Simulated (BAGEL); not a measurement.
**A workflow on CH3BClFO (SMILES COB(F)Cl)**

Aim: a single-point energy (HF/6-31G*), then the energy (NEVPT2(2,2)/6-31G*) of CH3BClFO. 

The calculation is run with BAGEL 1.2.2.

1 further run of the same task is left out (set aside as unsound or not needed).

### 1 The molecule

The species is CH3BClFO (8 atoms), meant as a singlet with charge 0. SMILES: `COB(F)Cl`. Geometry: relaxed at PBE0-D4/def2-TZVP. This is one conformer, not always the lowest.

Bond lengths: C1–O2 1.414 Å, O2–B3 1.333 Å, B3–F4 1.320 Å, B3–Cl5 1.765 Å, C1–H6 1.091 Å, C1–H7 1.090 Å, C1–H8 1.091 Å. Angles: C1–O2–B3 126.0°, O2–B3–F4 118.3°, O2–B3–Cl5 124.1°, F4–B3–Cl5 117.7°, O2–C1–H6 108.6°, O2–C1–H7 108.2°, O2–C1–H8 111.7°, H6–C1–H7 109.1°, H6–C1–H8 109.5°, H7–C1–H8 109.7°.

### 2 A single-point energy at HF/6-31G(d) (density fitting with svp-jkfit, spherical functions) (run 1)

File job.json:

```json
{ "bagel": [

{
  "title": "molecule",
  "basis": "6-31gs.json",
  "df_basis": "svp-jkfit",
  "angstrom": true,
  "geometry": [
    { "atom": "C", "xyz": [    0.662000,   -0.415406,    0.804599 ] },
    { "atom": "O", "xyz": [   -0.122300,   -0.654506,   -0.347501 ] },
    { "atom": "B", "xyz": [   -0.782400,    0.264894,   -1.051401 ] },
    { "atom": "F", "xyz": [   -1.466600,   -0.129906,   -2.108801 ] },
    { "atom": "Cl", "xyz": [   -0.801800,    1.985600,   -0.658500 ] },
    { "atom": "H", "xyz": [    1.700600,   -0.658806,    0.575999 ] },
    { "atom": "H", "xyz": [    0.308900,   -1.072806,    1.599699 ] },
    { "atom": "H", "xyz": [    0.593700,    0.623694,    1.129999 ] }
  ]
},
{
  "title": "hf"
},
{
  "title": "print",
  "file": "orbitals.molden",
  "orbitals": true
}

]}
```

The basis set 6-31G* is read from a file made from the Basis Set Exchange's data (not shown).

The run is started by

```console
$ BAGEL_NUM_THREADS=1 BAGEL job.json > job.out
```

What it wrote:

```text
* using 1 threads per process

  ===============================================================
  ===============================================================

  *** Geometry ***

  { "atom" : "C", "xyz" : [      1.250999,     -0.785004,      1.520472 ] },
  { "atom" : "O", "xyz" : [     -0.231114,     -1.236837,     -0.656682 ] },
  { "atom" : "B", "xyz" : [     -1.478522,      0.500577,     -1.986860 ] },
  { "atom" : "F", "xyz" : [     -2.771472,     -0.245487,     -3.985056 ] },
  { "atom" : "Cl", "xyz" : [     -1.515182,      3.752240,     -1.244385 ] },
  { "atom" : "H", "xyz" : [      3.213668,     -1.244963,      1.088480 ] },
  { "atom" : "H", "xyz" : [      0.583736,     -2.027310,      3.022993 ] },
  { "atom" : "H", "xyz" : [      1.121930,      1.178611,      2.135389 ] },

  Number of auxiliary basis functions:      486

  Since a DF basis is specified, we compute 2- and 3-index integrals:
    o Being stored without compression. Storage requirement is 0.025 GB

  Number of basis functions:       80
  Number of electrons      :       48

    * METHOD: MOLECULE                             0.21

  *** RHF ***

  === Nuclear Repulsion ===
   212.3008362569

      * DIIS with orbital gradients will be used.

  === RHF iteration (6-31gs.json) ===
      0       -698.04684000          0.01961047           0.06
      1       -698.17408838          0.01223457           0.06
      2       -698.23028421          0.00130808           0.06
      3       -698.23135676          0.00027284           0.06
      4       -698.23139883          0.00009331           0.06
      5       -698.23140420          0.00002312           0.05
      6       -698.23140476          0.00000786           0.06
      7       -698.23140483          0.00000229           0.06
      8       -698.23140484          0.00000061           0.06
      9       -698.23140484          0.00000022           0.06
     10       -698.23140484          0.00000008           0.06
     11       -698.23140484          0.00000004           0.06
     12       -698.23140484          0.00000001           0.06
    * SCF iteration converged.

    * Permanent dipole moment:
           (   -0.607531,     0.157744,    -0.813144) a.u.

    * METHOD: HF                                   0.92

    * METHOD: PRINT                                0.01

  ===============================================================
```

Wall time 1.3 s (1 thread of Arm Neoverse V2, shared host); peak memory 0.15 GiB.

### 3 A single-point energy at NEVPT2(2,2)/6-31G(d) (density fitting with svp-jkfit, spherical functions) (run 2)

File input.json:

```json
{ "bagel" : [

{
  "title" : "molecule",
  "basis" : "6-31gs.json",
  "df_basis" : "svp-jkfit",
  "angstrom" : true,
  "geometry" : [
    { "atom" : "C", "xyz" : [    0.662000,   -0.415406,    0.804599 ] },
    { "atom" : "O", "xyz" : [   -0.122300,   -0.654506,   -0.347501 ] },
    { "atom" : "B", "xyz" : [   -0.782400,    0.264894,   -1.051401 ] },
    { "atom" : "F", "xyz" : [   -1.466600,   -0.129906,   -2.108801 ] },
    { "atom" : "Cl", "xyz" : [   -0.801800,    1.985600,   -0.658500 ] },
    { "atom" : "H", "xyz" : [    1.700600,   -0.658806,    0.575999 ] },
    { "atom" : "H", "xyz" : [    0.308900,   -1.072806,    1.599699 ] },
    { "atom" : "H", "xyz" : [    0.593700,    0.623694,    1.129999 ] }
  ]
},
{ "title" : "hf", "charge" : 0 },
{
  "title" : "nevpt2",
  "nstate" : 1,
  "nact" : 2,
  "nclosed" : 23,
  "charge" : 0,
  "active" : [12, 27],
  "maxiter" : 200,
  "natocc" : true,
  "ncore" : 9
},
{ "title" : "print", "file" : "orbitals.molden", "orbitals" : true }

]}
```

The basis set 6-31G* is read from a file made from the Basis Set Exchange's data (not shown).

The run is started by

```console
$ BAGEL_NUM_THREADS=1 BAGEL input.json > input.out
```

What it wrote:

```text
* using 1 threads per process

  ===============================================================
  ===============================================================

  *** Geometry ***

  { "atom" : "C", "xyz" : [      1.250999,     -0.785004,      1.520472 ] },
  { "atom" : "O", "xyz" : [     -0.231114,     -1.236837,     -0.656682 ] },
  { "atom" : "B", "xyz" : [     -1.478522,      0.500577,     -1.986860 ] },
[... 4 lines of this table left out ...]
  { "atom" : "H", "xyz" : [      1.121930,      1.178611,      2.135389 ] },

  Number of auxiliary basis functions:      486

  Since a DF basis is specified, we compute 2- and 3-index integrals:
    o Being stored without compression. Storage requirement is 0.025 GB

  Number of basis functions:       80
  Number of electrons      :       48

    * METHOD: MOLECULE                             0.21

  *** RHF ***

[... 11 lines left out ...]
    * SCF iteration converged.
[... 1 line left out ...]
    * Permanent dipole moment:
[... 22 lines left out ...]
      0  0      -698.23155589     3.08e-05      0.02

      1  0      -698.23244021     1.30e-04      0.26
[... 21 lines of this table left out ...]
     12  0      -698.24245606     6.67e-09      0.33

    * Second-order optimization converged. *

     guess   0:   closed 1.                   open ..

  === FCI iteration ===

      0  0      -698.23114968     6.40e-02      0.00
      1  0      -698.24240354     3.29e-03      0.00
      2  0 *    -698.24245606     4.53e-16      0.00

     * ci vector, state   0, <S^2> = 0.0000
       2.     0.9961164622
       .2    -0.0880454076

  === DF-NEVPT2 calculation ===

    * 3-index integral transformation done
    * assembly done

      NEVPT2 correlation energy:   -0.6603378922      0.16

          (+0)     -0.5736470358
          (+0)'    -0.0259178031
          (+1)     -0.0145141315
          (+1)'    -0.0000000000
          (+2)     -0.0010012343
          (-1)     -0.0387458130
          (-1)'     0.0000000000
          (-2)     -0.0065118744

      NEVPT2 total energy:       -698.9027939486

    * METHOD: NEVPT2                               4.63

    * METHOD: PRINT                                0.01

  ===============================================================
```

Run time: 6 s. Hardware: 1 thread of Arm Neoverse V2, shared host; peak memory 0.15 GiB.

### 4 Results

```
                               quantity          value
         run 1, HF/6-31G*: total energy  -698.23140 Eh
        run 1, HF/6-31G*: dipole moment         2.61 D
          run 1, HF/6-31G*: HOMO energy      -12.88 eV
          run 1, HF/6-31G*: LUMO energy        5.09 eV
        run 1, HF/6-31G*: HOMO–LUMO gap       17.97 eV
run 2, NEVPT2(2,2)/6-31G*: total energy  -698.90279 Eh
```
